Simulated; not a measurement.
# Mg2CdAuC6N6: from a guess to a relaxed structure, part 2 of 4

Aim: relax a trial structure of Mg2CdAuC6N6 and see where it ends.

DFT PBE, scalar-relativistic, plane waves, PAW. The steps go on from the part before.

### 4 Rough relaxation on the coarse mesh

File input.yaml:

```yaml
crystal:
  lattice:
    - [0.0, 5.1785, 5.1785]
    - [5.1785, 0.0, 5.1785]
    - [5.1785, 5.1785, 0.0]
  atoms:
    - { symbol: Mg, position: [0.25, 0.25, 0.25] }
    - { symbol: Mg, position: [0.75, 0.75, 0.75] }
    - { symbol: Cd, position: [0.0, 0.0, 0.0] }
    - { symbol: C, position: [0.80679734, 0.19320266, 0.19320266] }
    - { symbol: C, position: [0.19320266, 0.80679734, 0.19320266] }
    - { symbol: C, position: [0.19320266, 0.19320266, 0.80679734] }
    - { symbol: C, position: [0.19320266, 0.80679734, 0.80679734] }
    - { symbol: C, position: [0.80679734, 0.19320266, 0.80679734] }
    - { symbol: C, position: [0.80679734, 0.80679734, 0.19320266] }
    - { symbol: Au, position: [0.5, 0.5, 0.5] }
    - { symbol: "N", position: [0.69383026, 0.30616974, 0.30616974] }
    - { symbol: "N", position: [0.30616974, 0.69383026, 0.30616974] }
    - { symbol: "N", position: [0.30616974, 0.30616974, 0.69383026] }
    - { symbol: "N", position: [0.30616974, 0.69383026, 0.69383026] }
    - { symbol: "N", position: [0.69383026, 0.30616974, 0.69383026] }
    - { symbol: "N", position: [0.69383026, 0.69383026, 0.30616974] }
basis:
  ecutwfc: 420
kpoints:
  mp_grid: { grid: [4, 4, 4] }
hamiltonian:
  xc: pbe
scf:
  occupations: { method: gaussian, width: 0.1 }
  lower_state_search: "off"
output:
  forces: true
  stress: true
  eigenvalues: true
relax:
  adjacent_minimum: "off"
  f_tol: 0.04
  max_steps: 70
  cell: { stress_tol: 0.4 }
```

Started as:

```
> dft run input.yaml --threads 1 --pin off --max-ram 2560MiB --backend cpu --events-out ev --progress --plain --runs-dir out
```

Standard output:

```text
Warning: RAYON_NUM_THREADS=1 ignored (pool sized by the plan → 1); use --threads N
Engine: dft, x86_64-unknown-linux-gnu
Pseudopotentials: kind: paw
Pseudopotential: Mg, paw, valence charge 10, recommended cutoff 420 eV (normal), Mg.paw
Pseudopotential: Cd, paw, valence charge 20, recommended cutoff 420 eV (normal), Cd.paw
Pseudopotential: C, paw, valence charge 4, recommended cutoff 420 eV (normal), C.paw
Pseudopotential: Au, paw, valence charge 19, recommended cutoff 420 eV (normal), Au.paw
Pseudopotential: N, paw, valence charge 5, recommended cutoff 420 eV (normal), N.paw
Functional definition: PBE
  parameter kappa = 0.804
  parameter beta = 0.06672455060314922
  exchange = pbe_x(kappa = kappa, mu = beta*pi^2/3)
  correlation = pbe_c(beta = beta)
Crystal: 16 atoms, lattice volume = 277.742 Å³
Basis set: ecut = 420 eV, 5521 PW (Γ), exchange–correlation on 100×100×100 points (8 copies of the dense FFT grid, shifted against one another)
Bands: 73, of which v1, the nominal top of the filled ones, is band 57 counted from 1 (56 counted from 0)
Symmetry: 48 space group operations
Space group: Fm-3m (ITA 225), of the structure as read, at distance tolerance 6.5e-5 Å
k-points: 8 of 64
Non-local potential: Mg, projectors of the file, l = 0: 3, l = 1: 2, l = 2: 1
Non-local potential: Cd, projectors of the file, l = 0: 3, l = 1: 2, l = 2: 2, l = 3: 1
Non-local potential: C, projectors of the file, l = 0: 2, l = 1: 2, l = 2: 1
Non-local potential: Au, projectors of the file, l = 0: 3, l = 1: 2, l = 2: 2, l = 3: 1
Non-local potential: N, projectors of the file, l = 0: 2, l = 1: 2, l = 2: 1
PAW form: soft (Blöchl's): semilocal exchange-correlation on the pseudo side does not see the compensation charge
PAW one-centre angular grid: Mg, 110 points (default); XC on 64 Gauss nodes
PAW one-centre angular grid: Cd, 590 points (default); XC on 64 Gauss nodes
PAW one-centre angular grid: C, 110 points (default); XC on 64 Gauss nodes
PAW one-centre angular grid: Au, 590 points (default); XC on 64 Gauss nodes
PAW one-centre angular grid: N, 110 points (default); XC on 64 Gauss nodes
Initial density: superposition of atomic densities (neutral atoms: chi_scale 0, normalization atom), corrected by the library's trained network
Initial wavefunctions: pseudopotential atomic-orbital guess
Functional: x = pbe(κ = 0.804, μ = 0.2195149727645171), c = pbe(β = 0.06672455060314922)
SCF iter   1: F=—  HF=-29040.093948 eV  |F-HF|=—  |Δ(HF+E_count)|=         —  Δρ=2.75e-2  dr2=5.37e0  ethr=1.77e-3  ⟨swp⟩=6.0  Hψ=2359  notcnv=0
preconditioner: auto → LDOS  [metal: Δε(μ)=0.035 eV  Ē_g=11.158 eV  σ=0.100 eV  W_gap=0.20  n_scr=58 (ndim 8)  ℏωp=20.1 eV  f_vac=0.093  D(μ)=9.16/eV (n_scr^D=64)  β→1.0]
SCF iter   2: F=—  HF=-29041.108125 eV  |F-HF|=—  |Δ(HF+E_count)|=    1.01e0  Δρ=5.04e-2  dr2=1.92e1  ethr=1.77e-3  ⟨swp⟩=3.0  Hψ=1104  notcnv=0  defer=55  recentre
SCF iter   3: F=—  HF=-29039.663117 eV  |F-HF|=—  |Δ(HF+E_count)|=    1.45e0  Δρ=1.86e-2  dr2=2.14e0  ethr=1.77e-3  ⟨swp⟩=2.6  Hψ=880  notcnv=0  defer=65
SCF iter   4: F=—  HF=-29039.496206 eV  |F-HF|=—  |Δ(HF+E_count)|=   1.67e-1  Δρ=7.67e-3  dr2=1.65e-1  ethr=1.77e-3  ⟨swp⟩=1.9  Hψ=633  notcnv=0  defer=65
SCF iter   5: F=—  HF=-29039.491531 eV  |F-HF|=—  |Δ(HF+E_count)|=   4.68e-3  Δρ=5.64e-3  dr2=2.05e-1  ethr=1.46e-4  ⟨swp⟩=2.4  Hψ=915  notcnv=0  defer=66
SCF iter   6: F=—  HF=-29039.471684 eV  |F-HF|=—  |Δ(HF+E_count)|=   1.98e-2  Δρ=3.69e-3  dr2=8.85e-2  ethr=1.46e-4  ⟨swp⟩=2.0  Hψ=652  notcnv=0  defer=66
SCF iter   7: F=—  HF=-29039.470325 eV  |F-HF|=—  |Δ(HF+E_count)|=   1.36e-3  Δρ=2.29e-3  dr2=3.54e-2  ethr=7.83e-5  ⟨swp⟩=1.0  Hψ=595  notcnv=0  defer=66
SCF iter   8: F=—  HF=-29039.469117 eV  |F-HF|=—  |Δ(HF+E_count)|=   1.21e-3  Δρ=1.67e-3  dr2=1.94e-2  ethr=3.14e-5  ⟨swp⟩=1.1  Hψ=576  notcnv=0  defer=64
SCF iter   9: F=—  HF=-29039.467960 eV  |F-HF|=—  |Δ(HF+E_count)|=   1.16e-3  Δρ=6.48e-4  dr2=2.93e-3  ethr=1.72e-5  ⟨swp⟩=1.0  Hψ=518  notcnv=0  defer=64
SCF iter  10: F=—  HF=-29039.467797 eV  |F-HF|=—  |Δ(HF+E_count)|=   1.64e-4  Δρ=3.20e-5  dr2=6.69e-6  ethr=2.60e-6  ⟨swp⟩=1.0  Hψ=537  notcnv=0  defer=64
SCF iter  11: F=—  HF=-29039.467594 eV  |F-HF|=—  |Δ(HF+E_count)|=   2.03e-4  Δρ=3.48e-5  dr2=7.90e-6  ethr=5.92e-9  ⟨swp⟩=2.0  Hψ=740  notcnv=0  defer=64
SCF iter  12: F=—  HF=-29039.467594 eV  |F-HF|=—  |Δ(HF+E_count)|=   2.27e-7  Δρ=8.67e-6  dr2=4.89e-7  ethr=5.92e-9  ⟨swp⟩=1.0  Hψ=518  notcnv=0  defer=64
SCF iter  13: F=-29039.467594 eV  HF=-29039.467594 eV  |F-HF|=2.83e-9  |Δ(HF+E_count)|=   2.28e-8  Δρ=1.26e-6  dr2=7.01e-9  ethr=8.85e-11  ⟨swp⟩=9.5  Hψ=2567  notcnv=0
SCF 1 converged in 13 iterations: F = -29039.467594 eV  dr2 = 7.01e-9
relax step   1: F+E_penalty+E_count = -29039.46759388 eV  Δ(F+E_penalty+E_count) = +0.000e0 eV  max|allowed force component| = 4.665e0 eV/Å  Δτ_max = 0.0000 Å  P = +21.334 GPa  Ω = 277.742 Å³  (13 SCF iters, dr2 threshold 1.00e-7 eV, accepted)
[... from here on, the SCF cycles and remarks between the steps are left out ...]
relax step   2: F+E_penalty+E_count = -29044.25064265 eV  Δ(F+E_penalty+E_count) = -4.783e0 eV  max|allowed force component| = 6.363e-1 eV/Å  Δτ_max = 0.0706 Å  P = +8.974 GPa  Ω = 320.361 Å³  energy of the carried Pulay correction = -7.809e-2 eV  (11 SCF iters, dr2 threshold 1.60e-6 eV, accepted)
relax step   3: F+E_penalty+E_count = -29045.41512193 eV  Δ(F+E_penalty+E_count) = -1.164e0 eV  max|allowed force component| = 4.371e-1 eV/Å  Δτ_max = 0.0288 Å  P = +2.286 GPa  Ω = 353.688 Å³  energy of the carried Pulay correction = -1.319e-1 eV  (14 SCF iters, dr2 threshold 1.60e-6 eV, accepted)
relax step   4: F+E_penalty+E_count = -29045.53805475 eV  Δ(F+E_penalty+E_count) = -1.229e-1 eV  max|allowed force component| = 9.811e-2 eV/Å  Δτ_max = 0.0180 Å  P = +0.405 GPa  Ω = 368.266 Å³  energy of the carried Pulay correction = -1.537e-1 eV  (10 SCF iters, dr2 threshold 1.60e-6 eV, accepted)
relax step   5: F+E_penalty+E_count = -29045.53936030 eV  Δ(F+E_penalty+E_count) = -1.306e-3 eV  max|allowed force component| = 4.324e-2 eV/Å  Δτ_max = 0.0056 Å  P = -0.027 GPa  Ω = 371.016 Å³  energy of the carried Pulay correction = -1.577e-1 eV  (10 SCF iters, dr2 threshold 6.02e-7 eV, accepted)
relax step   6: F+E_penalty+E_count = -29045.53947438 eV  Δ(F+E_penalty+E_count) = -1.141e-4 eV  max|allowed force component| = 6.565e-3 eV/Å  Δτ_max = 0.0020 Å  P = -0.018 GPa  Ω = 371.141 Å³  energy of the carried Pulay correction = -1.579e-1 eV  (8 SCF iters, dr2 threshold 1.17e-7 eV, accepted)
relax step   7: F+E_penalty+E_count = -29046.16068099 eV  Δ(F+E_penalty+E_count) = -6.212e-1 eV  max|allowed force component| = 3.499e-2 eV/Å  Δτ_max = 0.0000 Å  P = +1.857 GPa  Ω = 371.141 Å³  stress off target by 1.86e0 GPa  SCF on the basis re-selected at this cell (its energy is not comparable with the rows above)  (11 SCF iters)
relax step   8: F+E_penalty+E_count = -29046.22419267 eV  Δ(F+E_penalty+E_count) = -6.351e-2 eV  max|allowed force component| = 5.937e-1 eV/Å  Δτ_max = 0.0093 Å  P = -0.627 GPa  Ω = 394.071 Å³  energy of the carried Pulay correction = -4.325e-2 eV  (12 SCF iters, dr2 threshold 1.60e-6 eV, accepted)
relax step   9: F+E_penalty+E_count = -29046.23926834 eV  Δ(F+E_penalty+E_count) = -1.508e-2 eV  max|allowed force component| = 4.282e-2 eV/Å  Δτ_max = 0.0032 Å  P = +0.042 GPa  Ω = 392.153 Å³  energy of the carried Pulay correction = -3.889e-2 eV  (9 SCF iters, dr2 threshold 1.60e-6 eV, accepted)
relax step  10: F+E_penalty+E_count = -29046.23905737 eV  Δ(F+E_penalty+E_count) = +2.110e-4 eV  max|allowed force component| = 1.395e-3 eV/Å  Δτ_max = 0.0009 Å  P = -0.001 GPa  Ω = 392.280 Å³  energy of the carried Pulay correction = -3.917e-2 eV  (9 SCF iters, dr2 threshold 1.15e-7 eV, accepted)
relax step  11: F+E_penalty+E_count = -29046.27909920 eV  Δ(F+E_penalty+E_count) = -4.004e-2 eV  max|allowed force component| = 3.440e-3 eV/Å  Δτ_max = 0.0000 Å  P = +0.009 GPa  Ω = 392.280 Å³  stress off target by 9.49e-3 GPa  SCF on the basis re-selected at this cell (its energy is not comparable with the rows above)  (8 SCF iters)
basis re-selected at this cell: Δ(F+E_penalty+E_count) = -4.004e-2 eV, ΔP = +0.011 GPa vs the last step (what re-selecting the basis moved, of the pressure what is left beyond the Pulay correction that the steps carried, after the strain that the cell walked since its last selection, with what the two solves' SCF thresholds leave and, on support functions, any second-order correction that the steps lacked; it is no measure of the basis error at this ecutwfc). The dense FFT grid was sized anew with the basis: this SCF ran on 60×60×60 points, the steps before it on 54×54×54, so part of this shift can come from that change (see relax.cell in the input reference). This SCF's stress stands 9.49e-3 GPa from its target on what of the cell is left free (relax.cell.stress_tol is 4.00e-1 GPa) and its largest allowed force component is 3.44e-3 eV/Å (relax.f_tol is 4.00e-2 eV/Å): within both
SCF converged after 8 iterations
Free energy (F): -29046.279099 eV
Harris-Foulkes:  -29046.279099 eV  (|F-HF|=6.79e-9)
Internal energy: -29046.151526 eV  (E = F + TS)
E sigma→0 (E₀):  -29046.215313 eV
Entropy (-TS):   -0.127573 eV (-7.973 meV/atom)
Fermi energy:    1.215568 eV
--- Per-component energies (eV) ---
  E_band       = -2331.953553
  E_kinetic    = 2518.927132
  E_local      = -16858.501237  (includes V_loc(G=0)·N_el)
  E_nonlocal   = 761.751371
  E_hartree    = 6853.505728
  E_xc         = -1080.120006
  E_vxc        = -1343.159770  (∫ρ·V_xc dr)
  E_paw        = -15736.407498  (= ΣΔE_a)
  E_vpaw       = -1117.984417  (= ΣTr[D̂ρ^β])
  E_aug_tail   = 0.001983  (compensation charges beyond the density's cutoff)
  E_ewald      = -5505.309000
  E_smearing   = -0.127573  (= −TS)
  E_closure    = -0.000000  (closes the sum)
  Σ components = -29046.279099   (vs F -29046.279099, Δ=0.00e0)
--- Forces (eV/Å), atoms counted from 1 ---
  atom   1  Mg     0.00000000    -0.00000000    -0.00000000
  atom   2  Mg    -0.00000000     0.00000000     0.00000000
  atom   3  Cd     0.00000000     0.00000000    -0.00000000
  atom   4  C      0.00283823    -0.00000000    -0.00000000
  atom   5  C     -0.00000000     0.00283823    -0.00000000
  atom   6  C     -0.00000000    -0.00000000     0.00283823
  atom   7  C     -0.00283823     0.00000000     0.00000000
  atom   8  C      0.00000000    -0.00283823     0.00000000
  atom   9  C      0.00000000     0.00000000    -0.00283823
  atom  10  Au     0.00000000    -0.00000000    -0.00000000
  atom  11  N     -0.00343969     0.00000000     0.00000000
  atom  12  N      0.00000000    -0.00343969     0.00000000
  atom  13  N      0.00000000     0.00000000    -0.00343969
  atom  14  N      0.00343969    -0.00000000    -0.00000000
  atom  15  N     -0.00000000     0.00343969    -0.00000000
  atom  16  N     -0.00000000    -0.00000000     0.00343969
  max |Σ_I F_I| component: 2.47e-17 eV/Å
--- Stress (GPa, compression-positive) ---
        0.009495      -0.000000      -0.000000
       -0.000000       0.009495      -0.000000
       -0.000000      -0.000000       0.009495
  P = ⅓ Tr σ = 0.0095 GPa (0.095 kbar)
--- Band table (eV; the first three rows and the last of 8) ---
  k-point 0: bands = ["-104.3904", "-99.7953", "-75.4296", "-75.4296", "-60.8725", "-60.8725", "-60.8725", "-55.8219", "-55.8219", "-55.8219", "-42.1938", "-42.1938", "-42.1938", "-42.1938", "-42.1938", "-42.1938", "-16.3126", "-16.1809", "-16.1809", "-16.1809", "-16.1654", "-16.1654", "-7.1422", "-6.6983", "-6.6983", "-5.9321", "-5.9321", "-5.7958", "-5.7958", "-5.7958", "-5.2816", "-5.2816", "-5.2816", "-4.5808", "-3.5845", "-3.5845", "-3.5845", "-2.4045", "-2.4045", "-2.4045", "-2.2162", "-2.2162", "-2.2162", "-2.1484", "-2.1484", "-2.1484", "-1.9147", "-1.9147", "-1.9147", "-1.6182", "-1.6182", "-1.6182", "-0.8904", "-0.8904", "0.7904", "1.1528", "1.4139", "1.4139", "4.6566", "4.6566", "4.6566", "5.1443", "5.1443", "5.1443", "5.7242", "5.7242", "5.7242", "5.9093", "5.9093", "5.9093", "6.2290", "6.2290", "6.2290"]
[... 3 lines left out ...]
--- Relaxed structure (9 steps of the walk, 9 accepted, 2 SCFs on fresh bases) ---
  F+E_penalty+E_count = -29046.27909920 eV   max|allowed force component| = 3.440e-3 eV/Å   (the final SCF, on the basis selected at the relaxed cell)
  cell:  # Å, volume = 392.2796 Å³
    - [9.885021628570875e-33, 5.810166440605146, 5.810166440605146]
    - [5.810166440605146, 5.108110578224397e-33, 5.810166440605146]
    - [5.810166440605146, 5.810166440605146, 7.00613654523144e-34]
  atoms:
    - { symbol: Mg, position: [0.25, 0.25, 0.25] }
    - { symbol: Mg, position: [0.75, 0.75, 0.75] }
    - { symbol: Cd, position: [-2.571276997361678e-19, 8.963484698181677e-20, 1.5964162528148766e-19] }
    - { symbol: C, position: [0.7936107323712329, 0.20638926762876714, 0.20638926762876708] }
    - { symbol: C, position: [0.20638926762876714, 0.7936107323712329, 0.20638926762876708] }
    - { symbol: C, position: [0.20638926762876714, 0.20638926762876714, 0.7936107323712329] }
    - { symbol: C, position: [0.20638926762876697, 0.793610732371233, 0.7936107323712331] }
    - { symbol: C, position: [0.793610732371233, 0.20638926762876697, 0.7936107323712331] }
    - { symbol: C, position: [0.793610732371233, 0.793610732371233, 0.20638926762876697] }
    - { symbol: Au, position: [0.5, 0.5, 0.5] }
    - { symbol: N, position: [0.6927599120227956, 0.3072400879772043, 0.30724008797720437] }
    - { symbol: N, position: [0.3072400879772043, 0.6927599120227956, 0.30724008797720437] }
    - { symbol: N, position: [0.3072400879772043, 0.3072400879772043, 0.6927599120227956] }
    - { symbol: N, position: [0.30724008797720426, 0.6927599120227957, 0.6927599120227956] }
    - { symbol: N, position: [0.6927599120227957, 0.30724008797720426, 0.6927599120227956] }
    - { symbol: N, position: [0.6927599120227957, 0.6927599120227957, 0.30724008797720426] }
```

It took 2.2 min on 1 thread of AMD EPYC 7R43 (Zen 3), shared host; peak memory 0.79 GiB.

The steps of the relaxation:

```
step  energy from step 1 (eV/cell)  largest force component (eV/Å)  pressure (GPa)  volume (Å³)
   1                        0.0000                          4.6652           21.33       277.74
   2                       -4.7830                          0.6363            8.97       320.36
   3                       -5.9475                          0.4371            2.29       353.69
   4                       -6.0705                          0.0981            0.41       368.27
   5                       -6.0718                          0.0432           -0.03       371.02
   6                       -6.0719                          0.0066           -0.02       371.14
   7                       -6.6931                          0.0350            1.86       371.14
   8                       -6.7566                          0.5937           -0.63       394.07
   9                       -6.7717                          0.0428            0.04       392.15
  10                       -6.7715                          0.0014            0.00       392.28
  11                       -6.8115                          0.0034            0.01       392.28
```

Step 1 is the start. Steps 7, 11 each repeat the geometry before them on a plane-wave basis chosen anew, so the energy can jump there without any move.

|  | before | after | change |
| --- | --- | --- | --- |
| a (Å) | 7.324 | 8.217 | +12.2 % |
| b (Å) | 7.324 | 8.217 | +12.2 % |
| c (Å) | 7.324 | 8.217 | +12.2 % |
| volume (Å³/atom) | 17.36 | 24.52 | +41.2 % |
| shortest distance (Å) | 1.170 | 1.172 | +0.2 % |
| space group (0.01 Å) | Fm-3m | Fm-3m | same |

Forces and stress were held to the start's 48 operations: a distortion of lower symmetry was not tested.

[end of part 2 of 4]
